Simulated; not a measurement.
Hf2Pd2Se2Br2O3:

```
Hf Pd Se Br O
1.0
     7.58666   -1.70971   -1.17576
     7.58666    1.70971   -1.17576
    -2.02446    0.00000   13.05155
Hf Pd Se Br O
2 2 2 2 3
Direct
  0.94514 0.94514 0.06144
  0.60628 0.60628 0.28309
  0.17920 0.17920 0.50964
  0.32286 0.32286 0.74307
  0.92232 0.92232 0.84566
  0.78991 0.78991 0.58800
  0.58645 0.58645 0.04520
  0.24604 0.24604 0.28651
  0.59701 0.59701 0.42127
  0.38554 0.38554 0.07302
  0.03094 0.03094 0.22169
```

The cell was built by a generator and needn't be a form met in nature.

```yaml
Program: an electronic-structure code
Task: relaxation of cell and atoms
Functional: r2SCAN
Dispersion: rVV10
Potentials_or_basis: built-in PAW
Cutoff: "500 eV (not typed: the program's choice for these potentials)"
k_mesh: 6 × 6 × 2
Occupations: fermi-dirac, width 0.05 eV
Spin: no spin polarisation
```

At the start: volume 30.04 Å³/atom.

Task: Where does the relaxation end?

Result: It ends after 26 steps and the volume is 20.32 Å³/atom (-32.4 %); space group Cm (No. 8, to 0.05 Å).

Step by step:
| step | energy change (eV) | largest force (eV/Å) | volume (Å³) |
| --- | --- | --- | --- |
| 1 | 0.0000 | 0.5102 | 330.44 |
| 2 | -0.0517 | 0.5468 | 314.79 |
| 3 | -0.1006 | 0.1172 | 311.53 |
| 4 | -0.1691 | 0.1301 | 295.57 |
| 5 | -0.2288 | 0.2425 | 280.77 |
| 6 | -0.3131 | 0.2249 | 265.48 |
| 7 | -0.3777 | 0.2936 | 250.72 |
| 8 | -0.3934 | 0.0983 | 249.41 |
| 9 | -0.3941 | 0.1262 | 248.69 |
| 10 | -0.4004 | 0.0951 | 246.62 |
| 11 | -0.4032 | 0.0473 | 246.67 |
| 12 | -0.4132 | 0.0488 | 243.19 |
| 13 | -0.4256 | 0.1031 | 238.87 |
| 14 | -0.4420 | 0.2093 | 233.14 |
| 15 | -0.4587 | 0.2638 | 227.58 |
| 16 | -0.4704 | 0.2006 | 224.21 |
| 17 | -0.4791 | 0.0884 | 223.92 |
| 18 | -0.4800 | 0.0575 | 224.41 |
| 19 | -0.4809 | 0.0212 | 224.08 |
| 20 | -0.4812 | 0.0249 | 224.04 |
| 21 | -0.4815 | 0.0185 | 223.86 |
| 22 | -0.4817 | 0.0111 | 223.76 |
| 23 | -0.4615 | 0.0117 | 223.76 |
| 24 | -0.4615 | 0.0151 | 223.76 |
| 25 | -0.4617 | 0.0053 | 223.52 |
| 26 | -0.4616 | 0.0053 | 223.52 |

Final structure:
```cif
data_structure
_symmetry_space_group_name_H-M 'P 1'
_symmetry_Int_Tables_number 1
_cell_length_a 6.2475
_cell_length_b 6.2475
_cell_length_c 10.9523
_cell_angle_alpha 91.360
_cell_angle_beta 91.360
_cell_angle_gamma 31.535
_cell_volume 223.52
loop_
_atom_site_label
_atom_site_type_symbol
_atom_site_fract_x
_atom_site_fract_y
_atom_site_fract_z
_atom_site_occupancy
Hf1 Hf 0.96509 0.96509 0.03788 1
Hf2 Hf 0.58730 0.58730 0.30043 1
Pd1 Pd 0.12148 0.12148 0.55357 1
Pd2 Pd 0.34726 0.34726 0.74608 1
Se1 Se 0.98423 0.98423 0.78950 1
Se2 Se 0.76019 0.76019 0.59614 1
Br1 Br 0.64657 0.64657 0.02175 1
Br2 Br 0.26350 0.26350 0.29985 1
O1 O 0.53409 0.53409 0.45845 1
O2 O 0.38675 0.38675 0.04989 1
O3 O 0.01524 0.01524 0.22504 1
```

Caveat: the volume moved by over 15 %; the plane-wave basis is chosen anew once the cell has moved, so the energies of steps on either side of that aren't comparable; the PAW data sets come from PBE, with cores solved anew for the run's functional, which leaves a small shift of forces and pressure.

The run behind this (11 atoms in its input) took 17 min (wall time) on 8 threads of Intel Xeon Platinum 8488C (Sapphire Rapids), with a peak memory of 3.4 GiB. The command was `dft run input.yaml --threads 8 --pin off --max-ram 20480MiB --backend cpu --events-out ev --progress --plain --runs-dir out`. The host was shared, so the time is rough. The program was a development build.
